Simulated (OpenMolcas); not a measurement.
**A workflow on C3H9As (trimethylarsine)**

Aim: a single-point energy (HF/ANO-RCC-VDZP), then a single-point energy (CASSCF(6,6)/ANO-RCC-VDZP), then the energy (CASPT2(6,6)/ANO-RCC-VDZP) of C3H9As (trimethylarsine). 

The calculation is run with OpenMolcas 26.06.

### 1 The molecule

The species is C3H9As (13 atoms), meant as a singlet with charge 0. As SMILES, `C[As](C)C`. The shape comes from GFN2-xTB, which is rough for such elements, and wasn't checked as a minimum.

Bond lengths: C1–As2 1.976 Å, As2–C3 1.975 Å, As2–C4 1.975 Å, C1–H5 1.089 Å, C1–H6 1.089 Å, C1–H7 1.089 Å, C3–H8 1.089 Å, C3–H9 1.089 Å, C3–H10 1.089 Å, C4–H11 1.089 Å, C4–H12 1.089 Å, C4–H13 1.089 Å. Some angles: C1–As2–C3 96.4°, C1–As2–C4 96.5°, C3–As2–C4 96.5°, As2–C1–H5 110.3°, As2–C1–H6 110.8°, As2–C1–H7 110.2°, As2–C3–H8 110.9°, As2–C3–H9 110.2°, As2–C3–H10 110.3°, As2–C4–H11 110.3°.

### 2 A single-point energy at HF/ANO-RCC-VDZP (DKH2, RICD fitting) (run 1)

step1.inp

```
>>> EXPORT MOLCAS_PRINT=2
&gateway
coord
13
bohr
C     -1.08768856     2.70593663    -1.35510371
As     1.15619113    -0.26703720    -1.60677743
C      2.67318768     0.06623490     1.78741635
C     -1.41071835    -2.81181799    -0.67548260
H      0.01186748     4.44282171    -1.45718671
H     -2.12979693     2.68666143     0.41887669
H     -2.43438299     2.71307980    -2.91146325
H      1.21775841     0.32539194     3.21903507
H      3.76019594    -1.61979764     2.24809379
H      3.95001893     1.67953189     1.84333335
H     -0.51466691    -4.62688103    -0.30216721
H     -2.75153572    -3.06817823    -2.21534483
H     -2.44041121    -2.22592730     1.00678939
basis=ANO-RCC-VDZP
group=NoSym
ricd
&seward
&scf
prorbitals=1 1
```

Launch:

```
$ export MOLCAS_MEM=1860
$ pymolcas step1.inp > step1.log
```

What it wrote, cut to the lines that bear on the results:

```text
--- Start Module: gateway ---
[...]
--- Stop Module: gateway /rc=_RC_ALL_IS_WELL_ ---
[...]
--- Start Module: seward ---
[...]
      Basis functions          114
--- Stop Module: seward /rc=_RC_ALL_IS_WELL_ ---
[...]
--- Start Module: scf ---
[...]
       Convergence after  10 Iterations
[...]
::    Total SCF energy                              -2377.8698662769
[...]
      Total spin, S                                     0.0000000000
[...]
      Total electronic charge=   60.000000
      Total            charge=   -0.000000
[...]
      Dipole Moment (debye):
      Origin of the operator (angstrom)=    0.3854   -0.0890   -0.5355
                   X= -6.0344E-01               Y=  1.3634E-01               Z=  8.3649E-01           Total=  1.0404E+00
      Quadrupole Moment (debye*angstrom):
[...]
--- Stop Module: scf /rc=_RC_ALL_IS_WELL_ ---
[...]
```

It took 9.9 s on 1 thread of Arm Neoverse V2, shared host; peak memory 0.24 GiB.

### 3 A single-point energy at CASSCF(6,6)/ANO-RCC-VDZP (DKH2, RICD fitting) (run 2)

step2.input

```
&GATEWAY
  Coord
  13
  bohr
  C     -1.08768856     2.70593663    -1.35510371
  As     1.15619113    -0.26703720    -1.60677743
  C      2.67318768     0.06623490     1.78741635
  C     -1.41071835    -2.81181799    -0.67548260
  H      0.01186748     4.44282171    -1.45718671
  H     -2.12979693     2.68666143     0.41887669
  H     -2.43438299     2.71307980    -2.91146325
  H      1.21775841     0.32539194     3.21903507
  H      3.76019594    -1.61979764     2.24809379
  H      3.95001893     1.67953189     1.84333335
  H     -0.51466691    -4.62688103    -0.30216721
  H     -2.75153572    -3.06817823    -2.21534483
  H     -2.44041121    -2.22592730     1.00678939
  Basis=ANO-RCC-VDZP
  Group=NoSym
  RICD

&SEWARD

&RASSCF
  FileOrb=$CurrDir/step1.ScfOrb
  Spin=1
  Nactel=6 0 0
  Inactive=27
  Ras2=6
  OrbListing=Nothing
  OrbAppear=Compact
```

Launch:

```
$ export MOLCAS_MEM=1860
$ pymolcas step2.input > step2.log
```

What it wrote, cut to the lines that bear on the results:

```text
--- Start Module: gateway ---
[...]
--- Stop Module: gateway /rc=_RC_ALL_IS_WELL_ ---
[...]
--- Start Module: seward ---
[...]
      Basis functions          114
--- Stop Module: seward /rc=_RC_ALL_IS_WELL_ ---
[...]
--- Start Module: rasscf ---
[...]
      Number of active orbitals                  6
[...]
      Spin quantum number                      0.0
[...]
      Active orbitals                            6
[...]
      Number of CSFs                           175
[...]
      Number of root(s) required                 1
[...]
 ###    WARNING: Large orbital rotation.                                     ###
 ###############################################################################
      Molecular orbital  32 of symmetry 1 MO space 2  weight is    0.323544
[...]
 ###    WARNING: Large orbital rotation.                                     ###
 ###############################################################################
      Molecular orbital  33 of symmetry 1 MO space 2  weight is    0.323851
[...]
      Convergence after 59 iterations
[...]
      printout of CI-coefficients larger than  0.05 for root  1
      energy=   -2377.916568
      conf/sym  111111     Coeff  Weight
             1  222000  -0.98122 0.96280
            18  2udud0   0.07308 0.00534
            26  u2du0d  -0.07308 0.00534
            31  202020   0.06682 0.00446
            46  022002   0.06670 0.00445
      Natural orbitals and occupation numbers for root  1
      sym 1:   1.972585   1.972551   1.979516   0.027500   0.023946   0.023902
      ************************************************************************************************************************
      *                                                    Final results                                                     *
[...]
::    RASSCF root number  1 Total energy:  -2377.91656778
[...]
      Total electronic charge=   60.000000
      Total            charge=   -0.000000
[...]
      Dipole Moment (debye):
      Origin of the operator (angstrom)=    0.3854   -0.0890   -0.5355
                   X= -6.5491E-01               Y=  1.4848E-01               Z=  9.0815E-01           Total=  1.1295E+00
      Quadrupole Moment (debye*angstrom):
[...]
--- Stop Module: rasscf /rc=_RC_ALL_IS_WELL_ ---
[...]
```

Wall time 32 s (1 thread of Arm Neoverse V2, shared host); peak memory 0.24 GiB.

### 4 The energy at CASPT2(6,6)/ANO-RCC-VDZP (DKH2, RICD fitting, ipea shift 0.25 Eh, pt2 variant SS) (run 3)

step3.input

```
* C3H9As CASPT2

&GATEWAY
  Coord
  13
  bohr
  C     -1.08768856     2.70593663    -1.35510371
  As     1.15619113    -0.26703720    -1.60677743
  C      2.67318768     0.06623490     1.78741635
  C     -1.41071835    -2.81181799    -0.67548260
  H      0.01186748     4.44282171    -1.45718671
  H     -2.12979693     2.68666143     0.41887669
  H     -2.43438299     2.71307980    -2.91146325
  H      1.21775841     0.32539194     3.21903507
  H      3.76019594    -1.61979764     2.24809379
  H      3.95001893     1.67953189     1.84333335
  H     -0.51466691    -4.62688103    -0.30216721
  H     -2.75153572    -3.06817823    -2.21534483
  H     -2.44041121    -2.22592730     1.00678939
  Basis
  ANO-RCC-VDZP
  Group
  NoSym
  RICD

&SEWARD

&RASSCF
  FileOrb
  $CurrDir/step2.RasOrb
  Spin
  1
  Nactel
  6 0 0
  Inactive
  27
  Ras2
  6
  OrbListing
  Nothing
  OrbAppear
  Compact

&CASPT2
  Imaginary
  0.2
```

Launch:

```
$ export MOLCAS_MEM=1860
$ pymolcas step3.input > step3.log
```

What it wrote, cut to the lines that bear on the results:

```text
--- Start Module: gateway ---
[...]
--- Stop Module: gateway /rc=_RC_ALL_IS_WELL_ ---
[...]
      Basis functions          114
[...]
--- Start Module: rasscf ---
[...]
      Number of active orbitals                  6
[...]
      Spin quantum number                      0.0
[...]
      Active orbitals                            6
[...]
      Number of CSFs                           175
[...]
      Number of root(s) required                 1
[...]
      Convergence after  4 iterations
[...]
      printout of CI-coefficients larger than  0.05 for root  1
      energy=   -2377.916568
      conf/sym  111111     Coeff  Weight
             1  222000  -0.98122 0.96280
            18  2udud0   0.07308 0.00534
            26  u2du0d  -0.07308 0.00534
            31  202020   0.06682 0.00446
            46  022002   0.06670 0.00445
      Natural orbitals and occupation numbers for root  1
      sym 1:   1.972585   1.972551   1.979516   0.027500   0.023946   0.023902
      ************************************************************************************************************************
      *                                                    Final results                                                     *
[...]
::    RASSCF root number  1 Total energy:  -2377.91656778
[...]
      Total electronic charge=   60.000000
      Total            charge=   -0.000000
[...]
      Dipole Moment (debye):
      Origin of the operator (angstrom)=    0.3854   -0.0890   -0.5355
                   X= -6.5489E-01               Y=  1.4847E-01               Z=  9.0811E-01           Total=  1.1294E+00
      Quadrupole Moment (debye*angstrom):
[...]
--- Stop Module: rasscf /rc=_RC_ALL_IS_WELL_ ---
[...]
--- Start Module: caspt2 ---
[...]
      E2 (Variational):          -0.5255903129
      Total energy:           -2378.4421580899
[...]
      Reference weight:           0.83633
[...]
::    CASPT2 Root  1     Total energy:  -2378.44215809
[...]
--- Stop Module: caspt2 /rc=_RC_ALL_IS_WELL_ ---
[...]
```

It took 13 s on 1 thread of Arm Neoverse V2, shared host; peak memory 0.24 GiB.

### 5 Summary of results

| quantity | value |
| --- | --- |
| run 1, HF/ANO-RCC-VDZP: total energy | -2377.86987 Eh |
| run 1, HF/ANO-RCC-VDZP: dipole moment | 1.04 D |
| run 1, HF/ANO-RCC-VDZP: HOMO energy | -8.96 eV |
| run 1, HF/ANO-RCC-VDZP: LUMO energy | 2.34 eV |
| run 1, HF/ANO-RCC-VDZP: HOMO–LUMO gap | 11.29 eV |
| run 2, CASSCF(6,6)/ANO-RCC-VDZP: total energy | -2377.91657 Eh |
| run 2, CASSCF(6,6)/ANO-RCC-VDZP: dipole moment (CASSCF density) | 1.13 D |
| run 3, CASPT2(6,6)/ANO-RCC-VDZP: total energy | -2378.44216 Eh |
| run 3, CASPT2(6,6)/ANO-RCC-VDZP: dipole moment (CASSCF density) | 1.13 D |

What this shows: Mulliken charges (run 1, HF/ANO-RCC-VDZP) run from -0.06 on H8 to +0.30 on As2; they depend strongly on the basis. Mulliken charges (run 3, CASPT2(6,6)/ANO-RCC-VDZP) of the CASSCF density run from -0.06 on H8 to +0.24 on As2; they depend strongly on the basis.
